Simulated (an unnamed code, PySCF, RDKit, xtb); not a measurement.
# VN3H6O: ranking a sample of isomers, part 2 of 2

Which of a sample of isomers of VN3H6O is the most stable in the gas at 298.15 K, and what are its properties? The sample is small against all isomers, and the most stable one of this formula need not be in it. One structure proposed beforehand is put among the starts (marked given), to see whether the search confirms or beats it.

xtb, the unnamed code and PySCF; isolated molecules.

### 11 c722 at CCSD(T)/def2-SVP

The input, input.yaml:

```yaml
crystal:
  periodic: [false, false, false]
  atoms:
    - {symbol: "N", position_ang: [-2.027976, 0.339658, 0.123097]}
    - {symbol: N, position_ang: [0.262529, -1.489923, 0.551179]}
    - {symbol: "N", position_ang: [0.739217, 1.318858, 0.528682]}
    - {symbol: O, position_ang: [0.054666, -0.029502, -2.050833]}
    - {symbol: V, position_ang: [-0.252891, 0.035596, -0.305687]}
    - {symbol: H, position_ang: [-2.259682, 0.385225, 1.126218]}
    - {symbol: H, position_ang: [0.914136, -1.563361, 1.329564]}
    - {symbol: H, position_ang: [-0.022964, -2.419891, 0.249153]}
    - {symbol: H, position_ang: [0.772869, 2.287040, 0.213861]}
    - {symbol: H, position_ang: [1.378533, 1.186038, 1.309344]}
    - {symbol: H, position_ang: [0.935953, -0.182270, -2.410074]}
basis:
  gaussian:
    orbitals: def2-SVP
magnetization:
  spin_polarized: true
  initial_magnetization: 2
correlation:
  method: ccsd_t
  frozen_orbitals: {H: 0, O: 1, "N": 1, V: 5}
scf:
  omitted_lower_state_checks: [cluster_reference]
```

Started as:

```console
dft run input.yaml --threads 2 --pin off --max-ram 5220MiB --events-out events.jsonl --progress --plain --runs-dir runs
```

The program printed (excerpt; [...] marks lines left out):

```text
Warning: RAYON_NUM_THREADS=2 ignored (pool sized by the plan → 2); use --threads N
Functional definition: HF
  name "HF"
[...]
1221 factors; integrals over basis functions are off by at most 1.5e-3 eV
[...]
mean field -32224.84072572 eV, -1184.2410538887 hartree, gradient 2.7e-6 eV, S^2 2.011779; 9 other end points of the search recorded, 0 dependent functions left out
9 core orbitals not correlated: weight in the atoms' cores, before any rotation towards them, 1.000 or more for the frozen orbitals, at most 0.000 for the correlated occupied ones
reference -32224.84072572 eV, -1184.2410538887 hartree; 21, 19 occupied and 87, 89 virtual orbitals, 1221 factors
second order -27.79658512 eV of doubles, -0.00000000 eV of singles
cycle   1  -27.03772405 eV  change    7.6e-1 eV  update   2.6e-1
[...]
cycle  18  -28.62567470 eV  change    2.8e-5 eV  update   2.3e-5
perturbative correction -1.39069900 eV, -0.0511072455 hartree
Total energy: -32254.85709942 eV, -1185.3441352763 hartree
Checks for a lower state left out: cluster_reference
```

It took 1.8 min on 2 threads of Oxide Virtual Turin-like (Zen 5), shared host; peak memory 1.8 GiB.

The reference is strongly spin-contaminated for c535 (⟨S²⟩ 2.76), c535 (⟨S²⟩ 2.75), so the correlated energies there are unreliable.

For c380 the log finds that unrestricted Hartree-Fock orbitals lie lower, a sign to watch the closed-shell reference there.

### 12 Free energies and the winner

Energies in kcal/mol from c380; G adds the thermal terms to the CCSD(T)/def2-SVP energy. The columns left of the relaxed level are at the tight-binding geometries.

| label | SMILES | spin | HF/STO-3G | r2SCAN-D4/def2-SVP | PBE0-D4/def2-SVP | HF/def2-SVP | MP2/def2-SVP | CCSD(T)/def2-SVP | G | share at equilibrium | T1 |
| --- | --- | --- | --- | --- | --- | --- | --- | --- | --- | --- | --- |
| c380 | [NH]=[V]([NH2])([NH2])[OH] | singlet | 0.0 | 0.0 | 0.0 | 0.0 | 0.0 | 0.0 | 0.0 | 100.0 % | 0.026 |
| c722 | [NH]=[V]([NH2])([NH2])[OH] | triplet | 46.1 | 54.4 | 37.2 | -28.1 | 93.4 | 49.9 | 47.6 | < 0.1 % | 0.031 |
| c535 | [NH]=[V]([NH2])([NH2])[OH] | triplet | 72.5 | 51.0 | 44.7 | -22.0 | 135.4 | 53.0 | 52.0 | < 0.1 % | 0.072 |

Lowest found: c380, `[NH]=[V]([NH2])([NH2])[OH]`, a singlet. Bond lengths: N1–V5 1.596 Å, N2–V5 1.828 Å, N3–V5 1.828 Å, O4–V5 1.771 Å, O4–H6 0.961 Å, N2–H7 1.017 Å, N2–H8 1.013 Å, N3–H9 1.017 Å, N3–H10 1.013 Å, N1–H11 1.018 Å. Some angles: N1–V5–N2 105.5°, N1–V5–N3 105.5°, N1–V5–O4 113.5°, N2–V5–N3 112.9°, N2–V5–O4 109.7°, N3–V5–O4 109.7°, V5–N1–H11 174.7°, V5–N2–H7 121.1°, V5–N2–H8 127.3°, V5–N3–H9 121.1°.

```xyz
11

N    -0.1439    0.0028   -1.6366
N     0.2375   -1.6347    0.5131
N     1.0249    1.3087    0.4554
O    -1.7992    0.4893    0.5913
V    -0.2043    0.0502   -0.0423
H    -2.5724    0.6861    0.0556
H     0.2783   -1.8688    1.5024
H     0.5669   -2.4026   -0.0597
H     1.1865    1.5273    1.4359
H     1.6880    1.7881   -0.1416
H    -0.1970   -0.0033   -2.6528
```

### 13 Density, orbitals and dipole (PBE0/def2-TZVPD)

The input, input.yaml:

```yaml
crystal:
  periodic: [false, false, false]
  atoms:
    - {symbol: N, position_ang: [-0.143858, 0.002825, -1.636604]}
    - {symbol: N, position_ang: [0.237545, -1.634716, 0.513078]}
    - {symbol: N, position_ang: [1.024882, 1.308689, 0.455438]}
    - {symbol: O, position_ang: [-1.799155, 0.489266, 0.591276]}
    - {symbol: V, position_ang: [-0.204294, 0.050158, -0.042346]}
    - {symbol: H, position_ang: [-2.572390, 0.686101, 0.055646]}
    - {symbol: H, position_ang: [0.278271, -1.868816, 1.502372]}
    - {symbol: H, position_ang: [0.566864, -2.402556, -0.059702]}
    - {symbol: H, position_ang: [1.186458, 1.527279, 1.435890]}
    - {symbol: H, position_ang: [1.688001, 1.788128, -0.141649]}
    - {symbol: H, position_ang: [-0.197023, -0.003257, -2.652798]}
basis:
  gaussian: {orbitals: def2-TZVPD}
magnetization: {spin_polarized: false}
hamiltonian: {xc: pbe0}
output: {forces: true, orbitals: {seedname: orbitals}}
```

Started as:

```console
dft run input.yaml --threads 2 --pin off --max-ram 5220MiB --events-out events.jsonl --progress --plain --runs-dir runs
```

The program printed (excerpt; [...] marks lines left out):

```text
Warning: RAYON_NUM_THREADS=2 ignored (pool sized by the plan → 2); use --threads N
[... 2 set-up lines as earlier in the session ...]
[...]
1534 factors; their error is unknown
[...]
mean field -32294.62006964 eV, -1186.8053974795 hartree, gradient 4.9e-5 eV, S^2 0.000000; 0 other end points of the search recorded, 0 dependent functions left out
[...]
reference -32294.62012338 eV, -1186.8053994545 hartree; 29, 29 occupied and 224, 224 virtual orbitals, 1534 factors
Total energy: -32294.62012338 eV, -1186.8053994545 hartree
Atom 0 at    -0.143858     0.002825    -1.636604 Å, force     0.041957    -0.031088    -0.967619 eV/Å
Atom 1 at     0.237545    -1.634716     0.513078 Å, force     0.159671    -0.550487     0.210665 eV/Å
Atom 2 at     1.024882     1.308689     0.455438 Å, force     0.414958     0.404163     0.192606 eV/Å
Atom 3 at    -1.799155     0.489266     0.591276 Å, force    -0.480026     0.129651     0.064312 eV/Å
Atom 4 at    -0.204294     0.050158    -0.042346 Å, force     0.030447    -0.002043     0.250145 eV/Å
Atom 5 at    -2.572390     0.686101     0.055646 Å, force     0.118012    -0.029656     0.104543 eV/Å
Atom 6 at     0.278271    -1.868816     1.502372 Å, force    -0.000068     0.028205    -0.251018 eV/Å
Atom 7 at     0.566864    -2.402556    -0.059702 Å, force    -0.090677     0.206770     0.171821 eV/Å
Atom 8 at     1.186458     1.527279     1.435890 Å, force    -0.016566    -0.033553    -0.249958 eV/Å
Atom 9 at     1.688001     1.788128    -0.141649 Å, force    -0.180224    -0.127556     0.178074 eV/Å
Atom 10 at    -0.197023    -0.003257    -2.652798 Å, force     0.002516     0.005593     0.296429 eV/Å
Dipole moment:     0.132193    -0.038290    -0.149211 e Å
```

Run time: 12 s. Hardware: 2 threads of Oxide Virtual Turin-like (Zen 5), shared host; peak memory 0.84 GiB.

### 14 Electronic excitations (TD-CAM-B3LYP/def2-SVPD)

An in-house driver calls PySCF's response routines at TD-CAM-B3LYP/def2-SVPD; it has no typed input.

The program printed:

```text
coarse grid: 42936 points
cycle   1  E = -1186.6366552711  dE =  6.348e-02  |g| = 9.572e-01  |ddm| = 5.669e+00
cycle   2  E = -1186.4611554733  dE =  1.755e-01  |g| = 1.427e+00  |ddm| = 2.118e+00
cycle   3  E = -1186.7750144804  dE = -3.139e-01  |g| = 5.513e-01  |ddm| = 1.351e+00
cycle   4  E = -1186.8290111124  dE = -5.400e-02  |g| = 2.147e-01  |ddm| = 8.123e-01
cycle   5  E = -1186.8370887080  dE = -8.078e-03  |g| = 4.914e-02  |ddm| = 2.097e-01
cycle   6  E = -1186.8375892080  dE = -5.005e-04  |g| = 8.444e-03  |ddm| = 5.909e-02
cycle   7  E = -1186.8376056991  dE = -1.649e-05  |g| = 4.028e-03  |ddm| = 1.673e-02
cycle   8  E = -1186.8376097307  dE = -4.032e-06  |g| = 1.776e-03  |ddm| = 4.769e-03
final grid: 89712 points
cycle   9  E = -1186.8375274290  dE =  1.144e-06  |g| = 3.370e-03  |ddm| = 5.461e-03
cycle  10  E = -1186.8375117924  dE =  1.564e-05  |g| = 9.825e-03  |ddm| = 1.336e-02
cycle  11  E = -1186.8375291948  dE = -1.740e-05  |g| = 1.825e-03  |ddm| = 1.087e-02
cycle  12  E = -1186.8375298580  dE = -6.632e-07  |g| = 1.332e-04  |ddm| = 1.401e-03
cycle  13  E = -1186.8375298750  dE = -1.702e-08  |g| = 8.585e-05  |ddm| = 4.315e-04
cycle  14  E = -1186.8375298770  dE = -1.958e-09  |g| = 2.286e-05  |ddm| = 1.334e-04
cycle  15  E = -1186.8375298771  dE = -1.578e-10  |g| = 4.743e-06  |ddm| = 3.369e-05
converged SCF energy = -1186.8375298771

Static polarisability (au): isotropic 68.520, principal 63.691 70.070 71.800

Singlet excitations
state   eV       nm        f      main configurations
  1   4.1011    302.3   0.01382   H->L 0.96
  2   4.3322    286.2   0.03717   H->L+1 0.72, H-2->L 0.15
  3   4.5251    274.0   0.01329   H-2->L 0.57, H->L+1 0.18, H-3->L+1 0.13
  4   4.6581    266.2   0.00043   H->L+2 0.83, H->L+3 0.09
  5   4.8832    253.9   0.00069   H-3->L 0.50, H-2->L+1 0.42
  6   4.9368    251.1   0.00168   H-3->L+1 0.71, H-2->L 0.17
  7   5.1769    239.5   0.01386   H-1->L 0.66, H->L+4 0.15
  8   5.1891    238.9   0.00032   H->L+5 0.79, H->L+7 0.09

Triplet excitations (Tamm-Dancoff, eV): 3.4497 3.5446 3.8142
```

The roots found:

| excited state | energy (eV) | strength |
| --- | --- | --- |
| 1 | 4.101 | 0.0138 |
| 2 | 4.332 | 0.0372 |
| 3 | 4.525 | 0.0133 |
| 4 | 4.658 | 0.0004 |
| 5 | 4.883 | 0.0007 |
| 6 | 4.937 | 0.0017 |
| 7 | 5.177 | 0.0139 |
| 8 | 5.189 | 0.0003 |

### 15 NMR shieldings (GIAO PBE0/pcSseg-1)

An in-house driver calls PySCF's response routines at GIAO PBE0/pcSseg-1; it has no typed input.

The program printed:

```text
coarse grid: 42936 points
cycle   1  E = -1186.3494812535  dE =  1.710e-01  |g| = 1.000e+00  |ddm| = 3.255e+00
cycle   2  E = -1186.1007864709  dE =  2.487e-01  |g| = 1.495e+00  |ddm| = 1.820e+00
cycle   3  E = -1186.4659900649  dE = -3.652e-01  |g| = 7.616e-01  |ddm| = 1.316e+00
cycle   4  E = -1186.5454005073  dE = -7.941e-02  |g| = 3.096e-01  |ddm| = 3.774e-01
cycle   5  E = -1186.5608448893  dE = -1.544e-02  |g| = 9.021e-02  |ddm| = 1.740e-01
cycle   6  E = -1186.5620785686  dE = -1.234e-03  |g| = 2.570e-02  |ddm| = 4.335e-02
cycle   7  E = -1186.5621817328  dE = -1.032e-04  |g| = 1.140e-02  |ddm| = 1.738e-02
cycle   8  E = -1186.5622104355  dE = -2.870e-05  |g| = 1.891e-03  |ddm| = 7.371e-03
cycle   9  E = -1186.5622112011  dE = -7.656e-07  |g| = 2.830e-04  |ddm| = 1.258e-03
final grid: 89712 points
cycle  10  E = -1186.5621373725  dE =  1.543e-07  |g| = 1.087e-03  |ddm| = 7.835e-04
cycle  11  E = -1186.5621333624  dE =  4.010e-06  |g| = 5.102e-03  |ddm| = 2.369e-03
cycle  12  E = -1186.5621375437  dE = -4.181e-06  |g| = 3.179e-04  |ddm| = 1.980e-03
cycle  13  E = -1186.5621375649  dE = -2.118e-08  |g| = 2.063e-05  |ddm| = 1.801e-04
cycle  14  E = -1186.5621375650  dE = -8.185e-11  |g| = 7.037e-06  |ddm| = 1.498e-05
converged SCF energy = -1186.5621375650

GIAO shielding tensors (ppm)
atom      isotropic    diamagn.    paramagn.     s11        s22        s33       span
  0 N     -216.284     328.905    -545.189   -450.051   -376.841    178.039    628.090
  1 N       59.547     319.912    -260.365   -241.902    207.571    212.974    454.876
  2 N       59.537     319.915    -260.379   -241.913    207.541    212.981    454.894
  3 O       39.309     393.521    -354.212   -302.132    165.786    254.274    556.406
  4 V    -1416.497    1704.231   -3120.728  -1483.430  -1473.660  -1292.401    191.028
  5 H       23.715      30.964      -7.249     19.244     25.245     26.657      7.413
  6 H       24.815      30.777      -5.961     19.333     26.715     28.399      9.066
  7 H       24.334      30.651      -6.317     18.900     26.083     28.019      9.119
  8 H       24.815      30.781      -5.966     19.332     26.715     28.399      9.067
  9 H       24.334      30.658      -6.324     18.900     26.083     28.020      9.120
 10 H       25.938      32.023      -6.085     22.460     24.270     31.085      8.624
```

Isotropic shieldings (absolute, not shifts):

| atoms | shielding (ppm) |
| --- | --- |
| N1 | -216.3 |
| N2 | 59.5 |
| N3 | 59.5 |
| O4 | 39.3 |
| V5 | -1416.5 |
| H6 | 23.72 |
| H7 | 24.82 |
| H8 | 24.33 |
| H9 | 24.82 |
| H10 | 24.33 |
| H11 | 25.94 |

### 16 The cation at the same geometry (PBE0/def2-TZVPD)

Changes to input.yaml since step 13:

```diff
@@ -3,4 +3,4 @@
   atoms:
-    - {symbol: N, position_ang: [-0.143858, 0.002825, -1.636604]}
-    - {symbol: N, position_ang: [0.237545, -1.634716, 0.513078]}
+    - {symbol: "N", position_ang: [-0.143858, 0.002825, -1.636604]}
+    - {symbol: "N", position_ang: [0.237545, -1.634716, 0.513078]}
     - {symbol: N, position_ang: [1.024882, 1.308689, 0.455438]}
@@ -16,4 +16,4 @@
   gaussian: {orbitals: def2-TZVPD}
-magnetization: {spin_polarized: false}
+total_charge: 1
+magnetization: {spin_polarized: true, initial_magnetization: 1}
 hamiltonian: {xc: pbe0}
-output: {forces: true, orbitals: {seedname: orbitals}}
```

Started as:

```console
dft run input.yaml --threads 2 --pin off --max-ram 5220MiB --events-out events.jsonl --progress --plain --runs-dir runs
```

The program printed:

```text
Warning: RAYON_NUM_THREADS=2 ignored (pool sized by the plan → 2); use --threads N
[... 2 set-up lines as earlier in the session ...]
  parameter a = 0.25
  parameter kappa = 0.804
  parameter beta = 0.06672455060314922
  exchange = (1 - a)*pbe_x(kappa = kappa, mu = beta*pi^2/3) + a*exact_x
  correlation = pbe_c(beta = beta)
1534 factors; their error is unknown
mean field evaluation 1: about -32262.9259 eV, gradient 8.3e1 eV
mean field evaluation 2: about -32067.8529 eV, gradient 2.9e2 eV
mean field evaluation 4: about -32278.4000 eV, gradient 5.2e1 eV
mean field evaluation 8: about -32285.9659 eV, gradient 7.6e-1 eV
mean field evaluation 16: about -32286.1007 eV, gradient 2.4e-2 eV
mean field evaluation 32: about -32286.1007 eV, gradient 2.5e-4 eV
mean field -32286.10074699 eV, -1186.4923181469 hartree, gradient 3.6e-5 eV, S^2 0.824993; 4 other end points of the search recorded, 0 dependent functions left out
reference -32286.10079300 eV, -1186.4923198378 hartree; 29, 28 occupied and 224, 225 virtual orbitals, 1534 factors
Total energy: -32286.10079300 eV, -1186.4923198378 hartree
```

It took 23 s on 2 threads of Oxide Virtual Turin-like (Zen 5), shared host; peak memory 0.99 GiB.

Difference from the parent: 8.52 eV.

### 17 The anion at the same geometry (PBE0/def2-TZVPD)

Changes to input.yaml since step 16:

```diff
@@ -5,3 +5,3 @@
     - {symbol: "N", position_ang: [0.237545, -1.634716, 0.513078]}
-    - {symbol: N, position_ang: [1.024882, 1.308689, 0.455438]}
+    - {symbol: "N", position_ang: [1.024882, 1.308689, 0.455438]}
     - {symbol: O, position_ang: [-1.799155, 0.489266, 0.591276]}
@@ -16,4 +16,5 @@
   gaussian: {orbitals: def2-TZVPD}
-total_charge: 1
+total_charge: -1
 magnetization: {spin_polarized: true, initial_magnetization: 1}
 hamiltonian: {xc: pbe0}
+scf: {lower_state_search: off}
```

Started as:

```console
dft run input.yaml --threads 2 --pin off --max-ram 5220MiB --events-out events.jsonl --progress --plain --runs-dir runs
```

The program printed (excerpt; [...] marks lines left out):

```text
Warning: RAYON_NUM_THREADS=2 ignored (pool sized by the plan → 2); use --threads N
[... 2 set-up lines as earlier in the session ...]
[...]
1534 factors; their error is unknown
[...]
mean field -32294.29624520 eV, -1186.7934971508 hartree, gradient 9.8e-6 eV, S^2 0.756954; 0 other end points of the search recorded, 0 dependent functions left out
reference -32294.29631460 eV, -1186.7934997011 hartree; 30, 29 occupied and 223, 224 virtual orbitals, 1534 factors
Total energy: -32294.29631460 eV, -1186.7934997011 hartree
Checks for a lower state left out: stability, starts, cluster_reference, orbital_swaps, neighbouring_geometries, increment
```

It took 12 s on 2 threads of Oxide Virtual Turin-like (Zen 5), shared host; peak memory 0.93 GiB.

Parent less the species with the added electron: -0.32 eV. The extra electron isn't bound at this geometry, so the number measures the basis, not the molecule.

### 18 The triplet at the same geometry (PBE0/def2-TZVPD)

The input, input.yaml:

```yaml
crystal:
  periodic: [false, false, false]
  atoms:
    - symbol: "N"
      position_ang: [-0.143858, 0.002825, -1.636604]
    - symbol: N
      position_ang: [0.237545, -1.634716, 0.513078]
    - symbol: "N"
      position_ang: [1.024882, 1.308689, 0.455438]
    - symbol: O
      position_ang: [-1.799155, 0.489266, 0.591276]
    - symbol: V
      position_ang: [-0.204294, 0.050158, -0.042346]
    - symbol: H
      position_ang: [-2.572390, 0.686101, 0.055646]
    - symbol: H
      position_ang: [0.278271, -1.868816, 1.502372]
    - symbol: H
      position_ang: [0.566864, -2.402556, -0.059702]
    - symbol: H
      position_ang: [1.186458, 1.527279, 1.435890]
    - symbol: H
      position_ang: [1.688001, 1.788128, -0.141649]
    - symbol: H
      position_ang: [-0.197023, -0.003257, -2.652798]
basis:
  gaussian: {orbitals: def2-TZVPD}
magnetization: {spin_polarized: true, initial_magnetization: 2}
hamiltonian: {xc: pbe0}
total_charge: 0
```

Started as:

```console
dft run input.yaml --threads 2 --pin off --max-ram 5220MiB --events-out events.jsonl --progress --plain --runs-dir runs
```

The program printed (excerpt; [...] marks lines left out):

```text
Warning: RAYON_NUM_THREADS=2 ignored (pool sized by the plan → 2); use --threads N
[... 7 set-up lines as earlier in the session ...]
1534 factors; their error is unknown
mean field evaluation 1: about -32273.7671 eV, gradient 6.9e1 eV
mean field evaluation 2: about -32216.8186 eV, gradient 1.3e2 eV
mean field evaluation 4: about -32290.4543 eV, gradient 1.3e1 eV
mean field evaluation 8: about -32291.1433 eV, gradient 7.4e-1 eV
mean field evaluation 16: about -32291.2834 eV, gradient 7.1e-2 eV
mean field evaluation 32: about -32291.2839 eV, gradient 1.9e-4 eV
mean field evaluation 64: about -32291.2842 eV, gradient 2.8e-2 eV
mean field -32291.29636600 eV, -1186.6832536239 hartree, gradient 9.1e-6 eV, S^2 2.020329; 6 other end points of the search recorded, 0 dependent functions left out
reference -32291.29642145 eV, -1186.6832556614 hartree; 30, 28 occupied and 223, 225 virtual orbitals, 1534 factors
Total energy: -32291.29642145 eV, -1186.6832556614 hartree
```

It took 2.4 min on 2 threads of Oxide Virtual Turin-like (Zen 5), shared host; peak memory 1.4 GiB.

It lies 3.32 eV above the singlet.

### 19 Summary of results

This closing draws on all 2 parts.

```
                                           quantity                                                                  value
                             lowest structure found                                    [NH]=[V]([NH2])([NH2])[OH], singlet
                                      next finalist         [NH]=[V]([NH2])([NH2])[OH], triplet, 47.6 kcal/mol higher in G
          share at equilibrium, among the finalists                                                                100.0 %
                                             funnel  8 starts, 4 minima at GFN2-xTB, 4 screening runs, 3 relaxed, 3 ranked
                    dipole moment (PBE0/def2-TZVPD)                                                                 0.98 D
                      HOMO energy (PBE0/def2-TZVPD)                                                               -6.72 eV
                      LUMO energy (PBE0/def2-TZVPD)                                                               -1.16 eV
                    HOMO–LUMO gap (PBE0/def2-TZVPD)                                                                5.56 eV
         lowest excitation (TD-CAM-B3LYP/def2-SVPD)                                                    4.10 eV (f = 0.014)
       strongest of the states computed, same level                                                    4.33 eV (f = 0.037)
lowest triplet excitation, same level, Tamm-Dancoff                                                                3.45 eV
                         vertical ionisation energy                                                                8.52 eV
                         vertical electron affinity                     -0.32 eV (unbound: the value depends on the basis)
                      vertical triplet less singlet                                                               +3.32 eV
```

**Reading.** The lowest structure found is `[NH]=[V]([NH2])([NH2])[OH]`. Among the finalists first place is clear (47.6 kcal/mol); structures outside the list aren't covered. HF/STO-3G, r2SCAN-D4/def2-SVP, PBE0-D4/def2-SVP and MP2/def2-SVP already put its bonding pattern lowest among the structures in one piece; HF/def2-SVP favours the triplet [NH]=[V]([NH2])([NH2])[OH]. A large T1 diagnostic among the finalists warns that one reference determinant may not suffice. It concerns: the winner; the finalist [NH]=[V]([NH2])([NH2])[OH] (triplet). The structure proposed beforehand is the winner. The search is not exhaustive (a finite list of starts, one conformer a finalist), so a lower isomer can't be ruled out. Only 1 drawn pattern was tried, so whole families of isomers are missing, and the result ranks this sample alone. The lowest isomer need not be the one that is made and kept in a bottle, which depends on barriers.
